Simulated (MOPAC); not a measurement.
**A MOPAC job on C2H8OSi2 (SMILES [SiH3]/C=C/O[SiH3])**

Aim: the vertical excitations of C2H8OSi2.

Program for the calculation: MOPAC 23.2.5.

4 further runs of the same task are left out: 1 that didn't finish, 3 set aside as unsound or not needed.

## Step 1: The molecule

C2H8OSi2: 13 atoms, total charge 0, spin state singlet. As SMILES, `[SiH3]/C=C/O[SiH3]`. The coordinates come from a GFN2-xTB relaxation. This is one conformer, not always the lowest.

Bond lengths: Si1–C2 1.873 Å, C2–C3 1.327 Å, C3–O4 1.346 Å, O4–Si5 1.626 Å, Si1–H6 1.466 Å, Si1–H7 1.466 Å, Si1–H8 1.464 Å, C2–H9 1.082 Å, C3–H10 1.085 Å, Si5–H11 1.465 Å, Si5–H12 1.451 Å, Si5–H13 1.465 Å. Some angles: Si1–C2–C3 123.4°, C2–C3–O4 122.7°, C3–O4–Si5 132.8°, Si1–C2–H9 119.6°, C3–C2–H9 117.0°, C2–Si1–H6 110.5°, C2–Si1–H7 110.6°, C2–Si1–H8 108.1°, C2–C3–H10 121.6°, O4–C3–H10 115.7°.

## Step 2: The job

Contents of c2h8osi2.mop:

```
AM1 MECI SCFCRT=1D-12 EPS=2.37 1SCF SHIFT=300 ITRY=75 C.I.=(30,2) AUX(PRECISION=6) T=10M THREADS=1
C2H8OSi2, AM1
[SiH3]/C=C/O[SiH3]
Si -0.998950 1 -1.990260 1 1.550410 1
C 0.196000 1 -1.121810 1 0.399580 1
C 0.008440 1 0.111940 1 -0.051460 1
O 0.876660 1 0.724150 1 -0.878180 1
Si 0.888570 1 2.191950 1 -1.578480 1
H -1.162930 1 -1.228430 1 2.792160 1
H -2.312080 1 -2.137040 1 0.914390 1
H -0.454090 1 -3.313880 1 1.857590 1
H 1.091420 1 -1.633580 1 0.072770 1
H -0.863610 1 0.693500 1 0.229170 1
H 0.861790 1 3.247260 1 -0.562480 1
H 2.147050 1 2.101720 1 -2.295880 1
H -0.278280 1 2.354490 1 -2.449580 1
```

The run is started by

```sh
$ mopac c2h8osi2.mop
```

c2h8osi2.out:

```text
MOPAC v23.2.5
AM1 CALCULATION RESULTS

 *  AM1        - The AM1 Hamiltonian to be used
 *  C.I.=(N,M) - 2 DOUBLY FILLED LEVELS USED IN A C.I. INVOLVING 30 M.O.'S
 *  EPS=2.37   - USE COSMO IMPLICIT SOLVATION MODEL
 *  1SCF       - DO 1 SCF AND THEN STOP
 *  THREADS=1  - MULTI-THREADING NOT USED
 *  SCFCRT     - DEFAULT SCF CRITERION REPLACED BY   0.100E-11
 *  SHIFT      - A DAMPING FACTOR OF  300.00 DEFINED
 *  ITRY=      - DO A MAXIMUM OF    75 ITERATIONS FOR SCF
 *  AUX        - OUTPUT AUXILIARY INFORMATION
 *  MECI       - M.E.C.I. WORKING TO BE PRINTED
 *
 *      Maximum size of open space = 29 M.O.s
 *      Size requested: 30
 *

          Maximum size of open space = 29 M.O.s
 *
 *  Errors detected in keywords.  Job stopped here to avoid wasting time.
 *

 *                                                                            *
 *     Error and normal termination messages reported in this calculation     *
 *                                                                            *
 * Maximum size of open space = 29 M.O.s                                      *
 * JOB ENDED NORMALLY                                                         *
 *                                                                            *

 TOTAL JOB TIME:             0.00 SECONDS

 == MOPAC DONE ==
```

It took 0.02 s on 1 thread of Arm Neoverse N1, shared host.

## Step 3: Diagnosis

The program refused the input.

The telling line is `Maximum size of open space = 29 M.O.s`. The fault: the space asked for is larger than the program or the molecule allows.
